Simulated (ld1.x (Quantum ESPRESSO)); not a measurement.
**Pseudopotential generation for oxygen: TM, PBE**

Do these settings give a usable potential? It is generated, then checked for transferability, scattering, ghosts and hardness.

Method: ld1.x (Quantum ESPRESSO) 7.5, PBE, scalar-relativistic.

## 1. Settings

The settings as typed:

```json
{"element": "oxygen (O, Z = 8)", "type": "norm-conserving Troullier–Martins (Kleinman–Bylander form)", "frozen core": "[He]", "valence charge": "6", "reference configuration": "2s2 2p4", "partial waves": "2p (bound): rc 2.00 bohr; 3d channel at 0.3 Ry: rc 1.90 bohr; 2s (bound): rc 0.70 bohr", "local potential": "the s channel", "core correction": "a·sin(br)/r model core, default radius (core density twice the valence density)"}
```

The outer shells as boxes (Hund's rule for the drawing; the calculation is spin-unpolarised):

```
[He] core
2s [↑↓]
2p [↑↓][↑ ][↑ ]
```

## 2. Generating the potential

O.in reads:

```
 &input
   title='O', zed=8., rel=1, dft='PBE', iswitch=3,
   config='[He] 2s2 2p4 3d-2',
   nld=3, rlderiv=2.20, eminld=-4.0, emaxld=5.0, deld=0.02
 /
 &inputp
   pseudotype=2, tm=.true., lloc=0,
   nlcc=.true.,
   file_pseudopw='O.UPF', file_wfcaegen='ae.wfc', file_wfcncgen='nc.wfc', file_beta='beta', file_chi='chi'
 /
3
2P  2  1   4.00   0.00  2.00  2.00  0.0
3D  3  2  -2.00   0.30  1.90  1.90  0.0
2S  1  0   2.00   0.00  0.70  0.70  0.0
 &test
   configts(1)='2s2 2p4'
 /
```

On the command line:

```console
ld1.x < O.in > O.out
```

Output in O.out (without the banner and most projector matrices):

```text
     Program LD1 v.7.5
     --------------------------- All-electron run ----------------------------

     O
     scalar relativistic calculation

     atomic number is  8.00
     dft =PBE   lsd =0 sic =0 latt =0  beta=0.20 tr2=1.0E-14
     Exchange-correlation= PBE
                           (   1   4   3   4   0   0   0)
     mesh =1095 r(mesh) =  99.04343 a.u. xmin = -7.00 dx = 0.01250
     1 Ry =  13.60569312 eV, c = 137.03599908

     n l     nl                  e(Ry)          e(Ha)          e(eV)
     1 0     1S 1( 2.00)       -37.8295       -18.9148      -514.6969
     2 0     2S 1( 2.00)        -1.7611        -0.8806       -23.9616
     2 1     2P 1( 4.00)        -0.6637        -0.3319        -9.0308

     final scf error:  9.7E-15 reached in  23 iterations

     Etot =    -150.004152 Ry,     -75.002076 Ha,   -2040.910458 eV

     Ekin =     149.791567 Ry,      74.895784 Ha,    2038.018097 eV
     Encl =    -356.113718 Ry,    -178.056859 Ha,   -4845.173959 eV
     Eh   =      72.868749 Ry,      36.434374 Ha,     991.429835 eV
     Exc  =     -16.550750 Ry,      -8.275375 Ha,    -225.184431 eV

     normalization and overlap integrals

     s(1S/1S) =  1.000000  <r> =   0.1995  <r2> =    0.0538  r(max) =   0.1298
     s(2S/2S) =  1.000000  <r> =   1.1394  <r2> =    1.5805  r(max) =   0.8677
     s(2P/2P) =  1.000000  <r> =   1.2657  <r2> =    2.1375  r(max) =   0.8151

     ------------------------ End of All-electron run ------------------------

     --------------------- Generating NC pseudopotential ---------------------

      Generating local pot.: lloc=0, matching radius rcloc =   0.7000

      Computing core charge for nlcc:

       r > 0.34 : true rho core
       r < 0.34 : rho core = a sin(br)/r    a=  12.52  b=   7.54

      Integrated core pseudo-charge :   0.83

      Wfc   2P  rcut= 2.005  Using Troullier-Martins method

      Wfc   3D  rcut= 1.907  Using Troullier-Martins method

     ------------------- End of pseudopotential generation -------------------

     [... the all-electron block is printed once more ...]


     Computing logarithmic derivative in   2.20192
     Computing logarithmic derivative in   2.20192
     Computing the partial wave expansion
       no projector for channel:   0
     R is outside the sphere for l=    1 j= 0.00
     R is outside the sphere for l=    2 j= 0.00

     ---------------------- Testing the pseudopotential ----------------------

     O
     scalar relativistic calculation

     atomic number is  8.00   valence charge is  6.00
     dft =PBE   lsd =0 sic =0 latt =0  beta=0.20 tr2=1.0E-14
     mesh =1095 r(mesh) =  99.04343 xmin = -7.00 dx = 0.01250

     n l     nl             e AE (Ry)        e PS (Ry)    De AE-PS (Ry)
     1 0     2S   1( 2.00)       -1.76114       -1.76117        0.00003
     2 1     2P   1( 4.00)       -0.66375       -0.66375        0.00000

     eps = 7.8E-15  iter = 11

     Etot =    -150.004152 Ry,     -75.002076 Ha,   -2040.910458 eV
     Etotps =   -32.885848 Ry,     -16.442924 Ha,    -447.434754 eV

     Ekin =      18.883633 Ry,       9.441816 Ha,     256.924910 eV
     Encl =     -63.987882 Ry,     -31.993941 Ha,    -870.599482 eV
     Ehrt =      26.497004 Ry,      13.248502 Ha,     360.510104 eV
     Ecxc =      -8.576597 Ry,      -4.288298 Ha,    -116.690545 eV
     (Ecc =      -2.004815 Ry,      -1.002407 Ha,     -27.276892 eV)
     Epseu=      -5.702006 Ry,      -2.851003 Ha,     -77.579741 eV

     ---------------------- End of pseudopotential test ----------------------
```

Run time: 0.85 s. Hardware: 1 thread of Neoverse-V1, shared host. This counts the later configuration tests of the new file too.

All-electron and pseudo partial waves u(r) = r·R(r), from the program's wave files:

```
r (bohr)    2s AE   2s PS
   0.100  -0.4215  0.0929
   0.200  -0.2453  0.1976
   0.300   0.0805  0.3254
   0.400   0.3913  0.4815
   0.500   0.6355  0.6531
   0.600   0.8047  0.8055
   0.700   0.9066  0.9066
   0.800   0.9544  0.9544
   0.900   0.9617  0.9617
   1.000   0.9405  0.9405
   1.100   0.9002  0.9002
   1.200   0.8479  0.8479
   1.300   0.7891  0.7891
   1.400   0.7276  0.7276
   1.500   0.6658  0.6658
   1.600   0.6057  0.6057
   1.700   0.5484  0.5484
   1.800   0.4945  0.4945
   1.900   0.4444  0.4444
   2.000   0.3983  0.3983
   2.100   0.3562  0.3562
   2.200   0.3179  0.3179
   2.300   0.2832  0.2832
   2.400   0.2520  0.2520
   2.500   0.2240  0.2240
   2.600   0.1988  0.1988
```

## 3. Configuration tests

O.test.in reads:

```
 &input
   title='O', zed=8., rel=1, dft='PBE', iswitch=2,
   config='[He] 2s2 2p4 3d-2'
 /
 &test
   file_pseudo='O.UPF', nconf=8,
   configts(1)='2s2 2p4',
   configts(2)='2s2 2p3',
   configts(3)='2s2 2p2',
   configts(4)='2s2 2p1',
   configts(5)='2s2 2p0',
   configts(6)='2s2 2p4.3',
   configts(7)='2s0 2p6',
   configts(8)='2s2 2p3.5'
 /
```

On the command line:

```console
ld1.x < O.test.in > O.test.out
```

O.test.out, the pseudopotential blocks, each with the warnings that came before it:

```text
     ---------------------- Testing the pseudopotential ----------------------

     O
     scalar relativistic calculation

     atomic number is  8.00   valence charge is  6.00
     dft =PBE   lsd =0 sic =0 latt =0  beta=0.20 tr2=1.0E-14
     mesh =1095 r(mesh) =  99.04343 xmin = -7.00 dx = 0.01250

     n l     nl             e AE (Ry)        e PS (Ry)    De AE-PS (Ry)
     1 0     2S   1( 2.00)       -1.76114       -1.76117        0.00003
     2 1     2P   1( 4.00)       -0.66375       -0.66375        0.00000

     eps = 7.9E-15  iter = 12

     Etot =    -150.004152 Ry,     -75.002076 Ha,   -2040.910457 eV
     Etotps =   -32.885848 Ry,     -16.442924 Ha,    -447.434757 eV

     Ekin =      18.883632 Ry,       9.441816 Ha,     256.924907 eV
     Encl =     -63.987882 Ry,     -31.993941 Ha,    -870.599482 eV
     Ehrt =      26.497004 Ry,      13.248502 Ha,     360.510104 eV
     Ecxc =      -8.576597 Ry,      -4.288298 Ha,    -116.690545 eV
     (Ecc =      -2.004815 Ry,      -1.002407 Ha,     -27.276892 eV)
     Epseu=      -5.702006 Ry,      -2.851003 Ha,     -77.579741 eV

     ---------------------- End of pseudopotential test ----------------------

     ---------------------- Testing the pseudopotential ----------------------

     O
     [...]
     n l     nl             e AE (Ry)        e PS (Ry)    De AE-PS (Ry)
     1 0     2S   1( 2.00)       -2.91523       -2.91697        0.00174
     2 1     2P   1( 3.00)       -1.79705       -1.78313       -0.01392  !

     eps = 4.5E-15  iter = 10

     Etot =    -148.796508 Ry,     -74.398254 Ha,   -2024.479622 eV
     Etotps =   -31.682830 Ry,     -15.841415 Ha,    -431.066856 eV
     dEtot_ae =       1.207644 Ry
     dEtot_ps =       1.203019 Ry,   Delta E=       0.004626 Ry

     [...]
     ---------------------- End of pseudopotential test ----------------------

     ---------------------- Testing the pseudopotential ----------------------

     O
     [...]
     n l     nl             e AE (Ry)        e PS (Ry)    De AE-PS (Ry)
     1 0     2S   1( 2.00)       -4.28836       -4.27174       -0.01662  !
     2 1     2P   1( 2.00)       -3.17823       -3.10947       -0.06876  !

     eps = 5.3E-16  iter =  9

     Etot =    -146.327963 Ry,     -73.163981 Ha,   -1990.893355 eV
     Etotps =   -29.250990 Ry,     -14.625495 Ha,    -397.979997 eV
     dEtot_ae =       3.676189 Ry
     dEtot_ps =       3.634858 Ry,   Delta E=       0.041331 Ry

     [...]
     ---------------------- End of pseudopotential test ----------------------

     Warning: n=2, l=1 expected 0 nodes, found 1
     ---------------------- Testing the pseudopotential ----------------------

     O
     [...]
     n l     nl             e AE (Ry)        e PS (Ry)    De AE-PS (Ry)
     1 0     2S   1( 2.00)       -5.84242       -5.76954       -0.07287  !
     2 1     2P   1( 1.00)       -4.77428       -4.58360       -0.19069  !

     eps = 9.9E-15  iter =  7

     Etot =    -142.368669 Ry,     -71.184335 Ha,   -1937.024424 eV
     Etotps =   -25.414684 Ry,     -12.707342 Ha,    -345.784392 eV
     dEtot_ae =       7.635483 Ry
     dEtot_ps =       7.471164 Ry,   Delta E=       0.164319 Ry

     [...]
     ---------------------- End of pseudopotential test ----------------------

     ---------------------- Testing the pseudopotential ----------------------

     O
     [...]
     n l     nl             e AE (Ry)        e PS (Ry)    De AE-PS (Ry)
     1 0     2S   1( 2.00)       -7.55005       -7.36544       -0.18462  !
     2 1     2P   1( 0.00)       -6.56027       -6.15585       -0.40442  !

     eps = 6.9E-18  iter = 10

     Etot =    -136.716273 Ry,     -68.358137 Ha,   -1860.119656 eV
     Etotps =   -20.050905 Ry,     -10.025452 Ha,    -272.806459 eV
     dEtot_ae =      13.287879 Ry
     dEtot_ps =      12.834943 Ry,   Delta E=       0.452936 Ry

     [...]
     ---------------------- End of pseudopotential test ----------------------

     ---------------------- Testing the pseudopotential ----------------------

     O
     [...]
     n l     nl             e AE (Ry)        e PS (Ry)    De AE-PS (Ry)
     1 0     2S   1( 2.00)       -1.46858       -1.46690       -0.00169
     2 1     2P   1( 4.30)       -0.38148       -0.38172        0.00024

     eps = 7.8E-15  iter = 15

     Etot =    -150.160161 Ry,     -75.080080 Ha,   -2043.033064 eV
     Etotps =   -33.041930 Ry,     -16.520965 Ha,    -449.558355 eV
     dEtot_ae =      -0.156009 Ry
     dEtot_ps =      -0.156082 Ry,   Delta E=       0.000073 Ry

     [...]
     ---------------------- End of pseudopotential test ----------------------

     ---------------------- Testing the pseudopotential ----------------------

     O
     [...]
     n l     nl             e AE (Ry)        e PS (Ry)    De AE-PS (Ry)
     1 0     2S   1( 0.00)       -1.82640       -1.84459        0.01819  !
     2 1     2P   1( 6.00)       -0.72363       -0.73832        0.01469  !

     eps = 7.4E-15  iter = 10

     Etot =    -147.803835 Ry,     -73.901918 Ha,   -2010.973626 eV
     Etotps =   -30.681877 Ry,     -15.340939 Ha,    -417.448204 eV
     dEtot_ae =       2.200316 Ry
     dEtot_ps =       2.203971 Ry,   Delta E=      -0.003654 Ry

     [...]
     ---------------------- End of pseudopotential test ----------------------

     ---------------------- Testing the pseudopotential ----------------------

     O
     [...]
     n l     nl             e AE (Ry)        e PS (Ry)    De AE-PS (Ry)
     1 0     2S   1( 2.00)       -2.30727       -2.30951        0.00225
     2 1     2P   1( 3.50)       -1.19639       -1.19283       -0.00355

     eps = 1.0E-15  iter = 12

     Etot =    -149.542165 Ry,     -74.771082 Ha,   -2034.624804 eV
     Etotps =   -32.424509 Ry,     -16.212254 Ha,    -441.157917 eV
     dEtot_ae =       0.461987 Ry
     dEtot_ps =       0.461339 Ry,   Delta E=       0.000648 Ry

     [...]
     ---------------------- End of pseudopotential test ----------------------
```

Energies count from the reference configuration 2s2 2p4; the error is all-electron less pseudo. A star marks tests that logged a warning.

| valence configuration | charge | ΔE all-electron (eV) | error AE − PS (meV) |
| --- | --- | --- | --- |
| 2s2 2p3 | +1 | 16.431 | +63 |
| 2s2 2p2 | +2 | 50.017 | +562 |
| 2s2 2p1 * | +3 | 103.886 | +2236 |
| 2s2 2p0 | +4 | 180.791 | +6163 |
| 2s2 2p4.3 | -0.3 | -2.123 | +1.0 |
| 2s0 2p6 | 0 | 29.937 | -50 |
| 2s2 2p3.5 | +0.5 | 6.286 | +8.8 |

## 4. Scattering by logarithmic derivatives

Taken from the files of the generation run. The phase is arctan(r·u′/u) with u = r·R, unwrapped, with energies in Ry. A pole is an energy at which the radial function vanishes at the test radius. The pseudo phase is shifted by a multiple of π to meet the all-electron one at the reference energy. Levels narrower than the energy grid can be missing from the poles. The last column is the largest difference on the grid between −1 and +1 Ry.

```tsv
channel	radius (bohr)	reference (Ry)	poles AE	poles PS	window around the reference with phases within 0.05 rad (Ry)	largest difference near zero (rad)
s	2.20	-1.76	-1.47	-1.48	the whole range	0.002
p	2.20	-0.66	-0.29	-0.29	below 1.5	0.016
d	2.20	0.30	4.54	4.58	the whole range	0.000
```

Phases (rad) along the scan:

```
E (Ry)    p AE    p PS    s AE    s PS
 -4.00   1.337   1.337   1.311   1.311
 -3.52   1.319   1.319   1.281   1.281
 -3.04   1.296   1.297   1.233   1.233
 -2.56   1.265   1.265   1.130   1.129
 -2.08   1.216   1.217   0.574   0.574
 -1.60   1.121   1.123  -1.470  -1.470
 -1.12   0.811   0.815  -1.709  -1.709
 -0.64  -1.092  -1.092  -1.803  -1.803
 -0.16  -1.640  -1.637  -1.879  -1.880
  0.32  -1.791  -1.784  -1.969  -1.969
  0.80  -1.905  -1.889  -2.099  -2.101
  1.28  -2.048  -2.013  -2.331  -2.335
  1.76  -2.295  -2.205  -2.807  -2.817
  2.24  -2.830  -2.580  -3.556  -3.571
  2.72  -3.661  -3.284  -4.080  -4.089
  3.20  -4.163  -3.930  -4.332  -4.338
  3.68  -4.389  -4.253  -4.466  -4.471
  4.16  -4.510  -4.416  -4.549  -4.553
  4.64  -4.585  -4.511  -4.606  -4.609
```

## 5. Plane-wave convergence, by spherical Bessel functions

A separate test, outside the generator: the pseudo-atom's Hamiltonian at the reference potential is diagonalised in spherical Bessel functions j_l(qr) that vanish at 20 bohr, with q² up to the cutoff.

All-electron valence levels (Ry): 2p -0.6637, 2s -1.7611. The lowest levels of each channel (Ry) by cutoff; the last column sums, over occupied levels, occupation times the distance from the level at 400 Ry. A positive value at high cutoff is not a bound level.

```
cutoff (Ry)     p #1    d #1     s #1    f #1  Σ f·Δε (mRy)
          8  -0.0910  0.0792  -1.5459  0.1206        2721.7
         21  -0.5377  0.0792  -1.5868  0.1206         852.9
         45  -0.6634  0.0792  -1.7169  0.1206          89.7
         80  -0.6637  0.0792  -1.7566  0.1206           9.4
        140  -0.6637  0.0792  -1.7587  0.1206           4.8
        200  -0.6637  0.0792  -1.7609  0.1206           0.5
        260  -0.6637  0.0792  -1.7610  0.1206           0.2
        400  -0.6637  0.0792  -1.7612  0.1206           0.0
```

The sum stays within 10 mRy from 80 Ry and within 1 mRy from 200 Ry. The sum leaves out empty levels, which can need more. Ghost test: no level below the all-electron spectrum of its channel (p, d, s, f tested).

## 6. Results

```
                                                quantity                   value
               cutoffs for 10 and 1 mRy, occupied levels        80 Ry and 200 Ry
                                            bound ghosts              none found
                            largest test error (AE − PS)  +6163 meV, for 2s2 2p0
largest phase difference near zero energy, channels read               0.016 rad
```

**Reading.** The worst unpolarised test, 2s2 2p0, is off by 6163 meV on 180.8 eV; by total energies transferability rates as poor. That test lies far up in energy; among those under 40 eV, nearer to bonding, the largest error is 63 meV. The potential is hard: the looser tolerance needs 80 Ry. The slowest occupied level is 2s: taken alone it needs 180 Ry to come within 1 mRy, against 40 Ry for 2p. The Bessel-basis test finds no level below the valence levels. Near zero energy the phases of the channels with partial waves agree within 0.016 rad. These are tests on the free atom; a crystal test is still owed.
